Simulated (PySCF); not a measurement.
# C2H8SSi: core binding energies at several levels of theory, part 2 of 3

PySCF 2.14.0. Atoms count from 0. The steps go on from the part before.

### 6 Core-electron binding energies: PBE, X2C

The job: settings as JSON, then the geometry in Å.

```
{"job": {"kind": "xps", "xc": "PBE"}, "charge": 0, "multiplicity": 1}
C     -1.699943    -0.247694    -0.043648
C     -0.286120    -0.628350     0.388672
Si     0.918612     0.817512     0.369619
S      2.889620     0.252091     1.025253
H     -1.717086     0.160704    -1.066757
H     -2.375505    -1.117326    -0.028380
H     -2.135927     0.515536     0.620469
H      0.122544    -1.416913    -0.267337
H     -0.281100    -1.050828     1.407736
H      0.500055     1.872150     1.340683
H      0.967458     1.413342    -1.002629
H      3.126404    -0.571535    -0.019804
```

Method: delta-SCF UKS PBE, pcX-2 on the ionised atom, pcseg-1 elsewhere, spin-free X2C.

Standard output:

```text
ground state, core basis on atom 0 (C), 135 functions
  cycle   1  E = -769.75971352  |g| = 4.85e-01
  cycle   2  E = -769.66077177  |g| = 7.65e-01
  cycle   3  E = -769.82668972  |g| = 6.36e-02
  cycle   4  E = -769.82767525  |g| = 3.08e-02
  cycle   5  E = -769.82797197  |g| = 6.85e-03
  cycle   6  E = -769.82798815  |g| = 1.65e-03
  cycle   7  E = -769.82798627  |g| = 2.90e-04
  E(ground) = -769.82778703 Eh
hole in C 1s of atom 0
  cycle   1  E = -758.61569554  |g| = 1.52e+00
  cycle   2  E = -755.81398452  |g| = 2.55e+00
  cycle   3  E = -758.93908009  |g| = 5.50e-01
  cycle   4  E = -759.06805249  |g| = 3.88e-01
  cycle   5  E = -759.16117475  |g| = 1.13e-01
  cycle   6  E = -759.16804759  |g| = 3.31e-02
  cycle   7  E = -759.16874541  |g| = 8.50e-03
  cycle   8  E = -759.16878866  |g| = 2.56e-03
  cycle   9  E = -759.16879265  |g| = 6.94e-04
  cycle  10  E = -759.16879324  |g| = 2.82e-04
  E(ion) = -759.16861100 Eh   <S^2> = 0.7606   hole on atom = 1.000   binding energy = 290.051 eV
ground state, core basis on atom 1 (C), 135 functions
  cycle   1  E = -769.82867281  |g| = 7.20e-02
  cycle   2  E = -769.82859268  |g| = 2.19e-02
  cycle   3  E = -769.82845241  |g| = 3.18e-02
  cycle   4  E = -769.82871775  |g| = 1.50e-03
  cycle   5  E = -769.82871918  |g| = 4.05e-04
  E(ground) = -769.82858240 Eh
hole in C 1s of atom 1
  cycle   1  E = -758.61789112  |g| = 1.53e+00
  cycle   2  E = -757.34058564  |g| = 2.18e+00
  cycle   3  E = -759.10066220  |g| = 3.95e-01
  cycle   4  E = -759.13791841  |g| = 2.63e-01
  cycle   5  E = -759.18555655  |g| = 6.45e-02
  cycle   6  E = -759.18812572  |g| = 9.27e-03
  cycle   7  E = -759.18817025  |g| = 4.18e-03
  cycle   8  E = -759.18817989  |g| = 9.26e-04
  cycle   9  E = -759.18818047  |g| = 2.71e-04
  E(ion) = -759.18797532 Eh   <S^2> = 0.7610   hole on atom = 1.000   binding energy = 289.546 eV
ground state, core basis on atom 2 (Si), 146 functions
  cycle   1  E = -769.89582380  |g| = 2.67e-01
  cycle   2  E = -769.89570278  |g| = 4.99e-02
  cycle   3  E = -769.89541962  |g| = 5.29e-02
  cycle   4  E = -769.89606843  |g| = 9.37e-03
  cycle   5  E = -769.89609271  |g| = 1.57e-03
  cycle   6  E = -769.89609375  |g| = 2.94e-04
  E(ground) = -769.89612243 Eh
hole in Si 1s of atom 2
  cycle   1  E = -701.05892873  |g| = 4.42e+00
  cycle   2  E = -700.59360121  |g| = 2.50e+00
  cycle   3  E = -701.30335865  |g| = 1.09e+00
  cycle   4  E = -702.00071399  |g| = 4.69e-01
  cycle   5  E = -702.14008500  |g| = 1.33e-01
  cycle   6  E = -702.14869458  |g| = 7.64e-02
  cycle   7  E = -702.15214852  |g| = 1.84e-02
  cycle   8  E = -702.15235375  |g| = 3.71e-03
  cycle   9  E = -702.15236176  |g| = 1.00e-03
  cycle  10  E = -702.15236284  |g| = 2.59e-04
  E(ion) = -702.15236943 Eh   <S^2> = 0.7515   hole on atom = 1.000   binding energy = 1843.401 eV
hole in Si 2p of atom 2
  cycle   1  E = -765.64528559  |g| = 1.23e+00
  cycle   2  E = -765.13006709  |g| = 1.43e+00
  cycle   3  E = -765.86020680  |g| = 4.07e-01
  cycle   4  E = -765.96970634  |g| = 1.34e-01
  cycle   5  E = -765.98050502  |g| = 5.66e-02
  cycle   6  E = -765.98250615  |g| = 1.51e-02
  cycle   7  E = -765.98262625  |g| = 3.06e-03
  cycle   8  E = -765.98263196  |g| = 1.04e-03
  cycle   9  E = -765.98263117  |g| = 2.25e-04
  E(ion) = -765.98261774 Eh   <S^2> = 0.7521   hole on atom = 1.002   binding energy = 106.492 eV
  2p3/2 = 106.232 eV   2p1/2 = 106.858 eV
ground state, core basis on atom 3 (S), 146 functions
  cycle   1  E = -769.96349652  |g| = 3.54e-01
  cycle   2  E = -769.96355049  |g| = 4.60e-02
  cycle   3  E = -769.96349164  |g| = 3.84e-02
  cycle   4  E = -769.96385070  |g| = 8.20e-03
  cycle   5  E = -769.96386654  |g| = 2.13e-03
  cycle   6  E = -769.96386711  |g| = 2.55e-04
  E(ground) = -769.96414315 Eh
hole in S 1s of atom 3
  cycle   1  E = -677.87598377  |g| = 5.17e+00
  cycle   2  E = -676.14572092  |g| = 2.77e+00
  cycle   3  E = -664.61181918  |g| = 3.52e+00
  cycle   4  E = -679.00628518  |g| = 3.76e-01
  cycle   5  E = -679.05902357  |g| = 2.19e-01
  cycle   6  E = -679.08372802  |g| = 7.15e-02
  cycle   7  E = -679.08630599  |g| = 1.26e-02
  cycle   8  E = -679.08640764  |g| = 4.99e-03
  cycle   9  E = -679.08642049  |g| = 1.33e-03
  cycle  10  E = -679.08642220  |g| = 4.05e-04
  E(ion) = -679.08671794 Eh   <S^2> = 0.7512   hole on atom = 1.000   binding energy = 2472.901 eV
hole in S 2p of atom 3
  cycle   1  E = -763.33689916  |g| = 1.53e+00
  cycle   2  E = -761.46830819  |g| = 1.87e+00
  cycle   3  E = -763.35219671  |g| = 7.69e-01
  cycle   4  E = -763.74862529  |g| = 1.68e-01
  cycle   5  E = -763.76112846  |g| = 1.05e-01
  cycle   6  E = -763.76700116  |g| = 3.03e-02
  cycle   7  E = -763.76750117  |g| = 9.01e-03
  cycle   8  E = -763.76754299  |g| = 1.48e-03
  cycle   9  E = -763.76754369  |g| = 4.02e-04
  E(ion) = -763.76786368 Eh   <S^2> = 0.7513   hole on atom = 1.001   binding energy = 168.609 eV
  2p3/2 = 168.325 eV   2p1/2 = 169.565 eV
```

It took 17 s on 1 thread of Arm Neoverse V2, shared host; peak memory 0.54 GiB.

The holes in one table. −ε is the ground-state orbital energy:

```csv
hole,stands for,environment,ΔSCF (eV; 2p as the shell's mean),−ε (eV),⟨S²⟩
C1s on C0,C0,methyl carbon,290.05,269.2,0.761
C1s on C1,C1,sp3 CH2 bonded to Si,289.55,269.2,0.761
Si1s on Si2,Si2,"silicon bonded to C, S, 2 H",1843.40,1783.8,0.752
Si2p on Si2,Si2,"silicon bonded to C, S, 2 H",106.44,94.4,0.752
S1s on S3,S3,"sulfur bonded to Si, H",2472.90,2402.8,0.751
S2p on S3,S3,"sulfur bonded to Si, H",168.74,154.6,0.751
```

With the spin-orbit splitting: Si2 2p3/2 106.23, 2p1/2 106.86 eV; S3 2p3/2 168.33, 2p1/2 169.56 eV. The table gives each 2p level as the mean over the whole 2p shell (two parts 2p3/2, one part 2p1/2), which differs a little from the single hole in the log.

### 7 Core holes by ΔSCF: HF, X2C

Same as in step 6 but for these lines:

```diff
@@ -1,2 +1,2 @@
-{"job": {"kind": "xps", "xc": "PBE"}, "charge": 0, "multiplicity": 1}
+{"job": {"kind": "xps", "xc": "HF"}, "charge": 0, "multiplicity": 1}
 C     -1.699943    -0.247694    -0.043648
```

Level: delta-SCF UKS HF, pcX-2 on the ionised atom, pcseg-1 elsewhere, spin-free X2C.

Standard output:

```text
ground state, core basis on atom 0 (C), 135 functions
  cycle   1  E = -768.33719511  |g| = 3.47e-01
  cycle   2  E = -768.38459377  |g| = 1.11e-01
  cycle   3  E = -768.38912221  |g| = 3.74e-02
  cycle   4  E = -768.38975286  |g| = 7.51e-03
  cycle   5  E = -768.38977834  |g| = 2.23e-03
  cycle   6  E = -768.38978151  |g| = 5.27e-04
  cycle   7  E = -768.38978173  |g| = 1.42e-04
  E(ground) = -768.38978173 Eh
hole in C 1s of atom 0
  cycle   1  E = -757.15258259  |g| = 1.49e+00
  cycle   2  E = -757.51387103  |g| = 7.50e-01
  cycle   3  E = -757.69825843  |g| = 1.01e-01
  cycle   4  E = -757.70264096  |g| = 2.10e-02
  cycle   5  E = -757.70326472  |g| = 1.33e-02
  cycle   6  E = -757.70366174  |g| = 6.12e-03
  cycle   7  E = -757.70375217  |g| = 1.94e-03
  cycle   8  E = -757.70376011  |g| = 5.18e-04
  cycle   9  E = -757.70376051  |g| = 1.85e-04
  E(ion) = -757.70376051 Eh   <S^2> = 0.7871   hole on atom = 1.000   binding energy = 290.781 eV
ground state, core basis on atom 1 (C), 135 functions
  cycle   1  E = -768.39223305  |g| = 2.61e-02
  cycle   2  E = -768.39230355  |g| = 3.79e-03
  cycle   3  E = -768.39230711  |g| = 1.46e-03
  cycle   4  E = -768.39230771  |g| = 2.37e-04
  E(ground) = -768.39230771 Eh
hole in C 1s of atom 1
  cycle   1  E = -757.16255873  |g| = 1.50e+00
  cycle   2  E = -757.50629068  |g| = 8.05e-01
  cycle   3  E = -757.72396670  |g| = 1.07e-01
  cycle   4  E = -757.72899941  |g| = 2.10e-02
  cycle   5  E = -757.72959331  |g| = 1.29e-02
  cycle   6  E = -757.72994695  |g| = 6.12e-03
  cycle   7  E = -757.73004084  |g| = 1.80e-03
  cycle   8  E = -757.73004757  |g| = 5.18e-04
  cycle   9  E = -757.73004801  |g| = 2.11e-04
  E(ion) = -757.73004801 Eh   <S^2> = 0.7863   hole on atom = 1.000   binding energy = 290.135 eV
ground state, core basis on atom 2 (Si), 146 functions
  cycle   1  E = -768.45927136  |g| = 7.33e-02
  cycle   2  E = -768.45949793  |g| = 9.18e-03
  cycle   3  E = -768.45951481  |g| = 3.42e-03
  cycle   4  E = -768.45951823  |g| = 7.76e-04
  cycle   5  E = -768.45951855  |g| = 1.90e-04
  E(ground) = -768.45951855 Eh
hole in Si 1s of atom 2
  cycle   1  E = -699.49926766  |g| = 4.32e+00
  cycle   2  E = -700.42371091  |g| = 1.04e+00
  cycle   3  E = -700.55102537  |g| = 1.21e-01
  cycle   4  E = -700.55730324  |g| = 3.10e-02
  cycle   5  E = -700.55791406  |g| = 6.34e-03
  cycle   6  E = -700.55798631  |g| = 2.71e-03
  cycle   7  E = -700.55800403  |g| = 1.50e-03
  cycle   8  E = -700.55801031  |g| = 7.97e-04
  cycle   9  E = -700.55801263  |g| = 2.98e-04
  E(ion) = -700.55801263 Eh   <S^2> = 0.7554   hole on atom = 1.000   binding energy = 1847.694 eV
hole in Si 2p of atom 2
  cycle   1  E = -764.21193670  |g| = 1.21e+00
  cycle   2  E = -764.48827630  |g| = 4.38e-01
  cycle   3  E = -764.53759324  |g| = 4.56e-02
  cycle   4  E = -764.53900008  |g| = 1.67e-02
  cycle   5  E = -764.53930500  |g| = 6.94e-03
  cycle   6  E = -764.53943106  |g| = 3.52e-03
  cycle   7  E = -764.53946971  |g| = 1.87e-03
  cycle   8  E = -764.53948265  |g| = 7.71e-04
  cycle   9  E = -764.53948470  |g| = 2.46e-04
  E(ion) = -764.53948470 Eh   <S^2> = 0.7654   hole on atom = 1.002   binding energy = 106.670 eV
  2p3/2 = 106.454 eV   2p1/2 = 107.048 eV
ground state, core basis on atom 3 (S), 146 functions
  cycle   1  E = -768.52513803  |g| = 9.86e-02
  cycle   2  E = -768.52533428  |g| = 8.20e-03
  cycle   3  E = -768.52534432  |g| = 2.03e-03
  cycle   4  E = -768.52534560  |g| = 6.44e-04
  cycle   5  E = -768.52534589  |g| = 1.73e-04
  E(ground) = -768.52534589 Eh
hole in S 1s of atom 3
  cycle   1  E = -676.28838031  |g| = 5.05e+00
  cycle   2  E = -677.33409208  |g| = 1.12e+00
  cycle   3  E = -677.45973298  |g| = 1.12e-01
  cycle   4  E = -677.46271798  |g| = 1.84e-02
  cycle   5  E = -677.46286903  |g| = 4.82e-03
  cycle   6  E = -677.46289241  |g| = 2.29e-03
  cycle   7  E = -677.46290031  |g| = 1.16e-03
  cycle   8  E = -677.46290358  |g| = 5.34e-04
  cycle   9  E = -677.46290436  |g| = 2.22e-04
  E(ion) = -677.46290436 Eh   <S^2> = 0.7538   hole on atom = 1.000   binding energy = 2477.935 eV
hole in S 2p of atom 3
  cycle   1  E = -761.89353188  |g| = 1.48e+00
  cycle   2  E = -762.26186424  |g| = 5.22e-01
  cycle   3  E = -762.31099784  |g| = 2.92e-02
  cycle   4  E = -762.31166476  |g| = 1.34e-02
  cycle   5  E = -762.31185801  |g| = 7.70e-03
  cycle   6  E = -762.31198107  |g| = 4.10e-03
  cycle   7  E = -762.31202757  |g| = 1.67e-03
  cycle   8  E = -762.31203531  |g| = 5.52e-04
  cycle   9  E = -762.31203600  |g| = 1.73e-04
  E(ion) = -762.31203600 Eh   <S^2> = 0.7660   hole on atom = 1.001   binding energy = 169.073 eV
  2p3/2 = 168.658 eV   2p1/2 = 169.842 eV
```

Wall time 18 s (1 thread of Arm Neoverse V2, shared host); peak memory 0.54 GiB.

The holes in one table. −ε is the ground-state orbital energy:

```csv
hole,stands for,environment,ΔSCF (eV; 2p as the shell's mean),−ε (eV),⟨S²⟩
C1s on C0,C0,methyl carbon,290.78,305.8,0.787
C1s on C1,C1,sp3 CH2 bonded to Si,290.13,305.6,0.786
Si1s on Si2,Si2,"silicon bonded to C, S, 2 H",1847.69,1876.5,0.755
Si2p on Si2,Si2,"silicon bonded to C, S, 2 H",106.65,115.6,0.765
S1s on S3,S3,"sulfur bonded to Si, H",2477.94,2509.9,0.754
S2p on S3,S3,"sulfur bonded to Si, H",169.05,180.4,0.766
```

With the spin-orbit splitting: Si2 2p3/2 106.45, 2p1/2 107.05 eV; S3 2p3/2 168.66, 2p1/2 169.84 eV. The table gives each 2p level as the mean over the whole 2p shell (two parts 2p3/2, one part 2p1/2), which differs a little from the single hole in the log.

### 8 Core holes by ΔSCF: SCAN, X2C

Same as in step 7 but for these lines:

```diff
@@ -1,2 +1,2 @@
-{"job": {"kind": "xps", "xc": "HF"}, "charge": 0, "multiplicity": 1}
+{"job": {"kind": "xps", "basis": "pcX-1"}, "charge": 0, "multiplicity": 1}
 C     -1.699943    -0.247694    -0.043648
```

Level: delta-SCF UKS SCAN, pcX-1 on the ionised atom, pcseg-1 elsewhere, spin-free X2C.

Standard output:

```text
ground state, core basis on atom 0 (C), 114 functions
  cycle   1  E = -770.16042490  |g| = 4.53e-01
  cycle   2  E = -770.11439297  |g| = 6.04e-01
  cycle   3  E = -770.21880922  |g| = 4.05e-02
  cycle   4  E = -770.21917805  |g| = 2.11e-02
  cycle   5  E = -770.21930573  |g| = 6.60e-03
  cycle   6  E = -770.21932101  |g| = 1.34e-03
  cycle   7  E = -770.21931994  |g| = 4.22e-04
  E(ground) = -770.26888525 Eh
hole in C 1s of atom 0
  cycle   1  E = -758.97380319  |g| = 1.50e+00
  cycle   2  E = -757.87041033  |g| = 1.98e+00
  cycle   3  E = -759.42436194  |g| = 4.20e-01
  cycle   4  E = -759.48180272  |g| = 2.71e-01
  cycle   5  E = -759.52773615  |g| = 6.97e-02
  cycle   6  E = -759.53025026  |g| = 1.63e-02
  cycle   7  E = -759.53043582  |g| = 4.58e-03
  cycle   8  E = -759.53045438  |g| = 1.88e-03
  cycle   9  E = -759.53045692  |g| = 9.37e-04
  cycle  10  E = -759.53045713  |g| = 2.85e-04
  E(ion) = -759.57927723 Eh   <S^2> = 0.7679   hole on atom = 1.000   binding energy = 290.879 eV
ground state, core basis on atom 1 (C), 114 functions
  cycle   1  E = -770.21848609  |g| = 4.58e-02
  cycle   2  E = -770.21813732  |g| = 5.74e-02
  cycle   3  E = -770.21896012  |g| = 3.70e-03
  cycle   4  E = -770.21895931  |g| = 2.96e-03
  cycle   5  E = -770.21896384  |g| = 4.94e-04
  E(ground) = -770.26876419 Eh
hole in C 1s of atom 1
  cycle   1  E = -758.97541913  |g| = 1.51e+00
  cycle   2  E = -758.15577305  |g| = 1.88e+00
  cycle   3  E = -759.47723360  |g| = 3.78e-01
  cycle   4  E = -759.52508471  |g| = 1.85e-01
  cycle   5  E = -759.54754755  |g| = 5.45e-02
  cycle   6  E = -759.54940896  |g| = 7.09e-03
  cycle   7  E = -759.54944150  |g| = 3.60e-03
  cycle   8  E = -759.54944934  |g| = 1.33e-03
  cycle   9  E = -759.54945204  |g| = 5.89e-04
  cycle  10  E = -759.54945222  |g| = 1.75e-04
  E(ion) = -759.59812906 Eh   <S^2> = 0.7683   hole on atom = 1.000   binding energy = 290.363 eV
ground state, core basis on atom 2 (Si), 126 functions
  cycle   1  E = -770.31612784  |g| = 1.84e-01
  cycle   2  E = -770.31582440  |g| = 5.64e-02
  cycle   3  E = -770.31560016  |g| = 5.86e-02
  cycle   4  E = -770.31654746  |g| = 6.75e-03
  cycle   5  E = -770.31655794  |g| = 1.70e-03
  cycle   6  E = -770.31655603  |g| = 1.34e-04
  E(ground) = -770.32416598 Eh
hole in Si 1s of atom 2
  cycle   1  E = -701.37502675  |g| = 4.35e+00
  cycle   2  E = -701.34435075  |g| = 2.17e+00
  cycle   3  E = -701.89868512  |g| = 8.78e-01
  cycle   4  E = -702.36024845  |g| = 3.28e-01
  cycle   5  E = -702.43150847  |g| = 9.03e-02
  cycle   6  E = -702.43593233  |g| = 4.66e-02
  cycle   7  E = -702.43722399  |g| = 1.10e-02
  cycle   8  E = -702.43729324  |g| = 3.17e-03
  cycle   9  E = -702.43730017  |g| = 9.57e-04
  cycle  10  E = -702.43730023  |g| = 2.34e-04
  E(ion) = -702.45431826 Eh   <S^2> = 0.7524   hole on atom = 1.000   binding energy = 1846.833 eV
hole in Si 2p of atom 2
  cycle   1  E = -766.03106360  |g| = 1.23e+00
  cycle   2  E = -765.76645546  |g| = 1.19e+00
  cycle   3  E = -766.27182147  |g| = 3.44e-01
  cycle   4  E = -766.35159025  |g| = 9.91e-02
  cycle   5  E = -766.35753468  |g| = 3.90e-02
  cycle   6  E = -766.35849577  |g| = 1.03e-02
  cycle   7  E = -766.35855244  |g| = 2.98e-03
  cycle   8  E = -766.35855734  |g| = 8.46e-04
  cycle   9  E = -766.35855817  |g| = 2.55e-04
  E(ion) = -766.37865176 Eh   <S^2> = 0.7523   hole on atom = 1.002   binding energy = 107.363 eV
  2p3/2 = 107.111 eV   2p1/2 = 107.734 eV
ground state, core basis on atom 3 (S), 126 functions
  cycle   1  E = -770.36398377  |g| = 2.63e-01
  cycle   2  E = -770.36375137  |g| = 5.35e-02
  cycle   3  E = -770.36335039  |g| = 6.51e-02
  cycle   4  E = -770.36473704  |g| = 5.37e-03
  cycle   5  E = -770.36473812  |g| = 2.66e-03
  cycle   6  E = -770.36474141  |g| = 2.21e-04
  E(ground) = -770.39931599 Eh
hole in S 1s of atom 3
  cycle   1  E = -678.13340126  |g| = 5.07e+00
  cycle   2  E = -677.29927718  |g| = 2.38e+00
  cycle   3  E = -674.38036749  |g| = 2.30e+00
  cycle   4  E = -679.32462193  |g| = 1.67e-01
  cycle   5  E = -679.33203057  |g| = 1.31e-01
  cycle   6  E = -679.34238010  |g| = 2.62e-02
  cycle   7  E = -679.34273551  |g| = 7.44e-03
  cycle   8  E = -679.34275974  |g| = 3.32e-03
  cycle   9  E = -679.34276447  |g| = 7.84e-04
  cycle  10  E = -679.34276603  |g| = 2.72e-04
  E(ion) = -679.36995536 Eh   <S^2> = 0.7513   hole on atom = 1.000   binding energy = 2477.035 eV
hole in S 2p of atom 3
  cycle   1  E = -763.69021527  |g| = 1.51e+00
  cycle   2  E = -763.56790951  |g| = 1.25e+00
  cycle   3  E = -764.06612996  |g| = 3.09e-01
  cycle   4  E = -764.11511111  |g| = 1.40e-01
  cycle   5  E = -764.12479542  |g| = 4.40e-02
  cycle   6  E = -764.12584877  |g| = 1.00e-02
  cycle   7  E = -764.12590354  |g| = 4.06e-03
  cycle   8  E = -764.12591276  |g| = 9.38e-04
  cycle   9  E = -764.12591334  |g| = 5.33e-04
  cycle  10  E = -764.12591321  |g| = 1.60e-04
  E(ion) = -764.16770975 Eh   <S^2> = 0.7528   hole on atom = 1.001   binding energy = 169.571 eV
  2p3/2 = 169.341 eV   2p1/2 = 170.584 eV
```

It took 22 s on 1 thread of Arm Neoverse V2, shared host; peak memory 0.54 GiB.

The holes in one table. −ε is the ground-state orbital energy:

```csv
hole,stands for,environment,ΔSCF (eV; 2p as the shell's mean),−ε (eV),⟨S²⟩
C1s on C0,C0,methyl carbon,290.88,273.6,0.768
C1s on C1,C1,sp3 CH2 bonded to Si,290.36,273.6,0.768
Si1s on Si2,Si2,"silicon bonded to C, S, 2 H",1846.83,1793.8,0.752
Si2p on Si2,Si2,"silicon bonded to C, S, 2 H",107.32,96.6,0.752
S1s on S3,S3,"sulfur bonded to Si, H",2477.04,2414.7,0.751
S2p on S3,S3,"sulfur bonded to Si, H",169.75,157.9,0.753
```

With the spin-orbit splitting: Si2 2p3/2 107.11, 2p1/2 107.73 eV; S3 2p3/2 169.34, 2p1/2 170.58 eV. The table gives each 2p level as the mean over the whole 2p shell (two parts 2p3/2, one part 2p1/2), which differs a little from the single hole in the log.

[end of part 2 of 3]
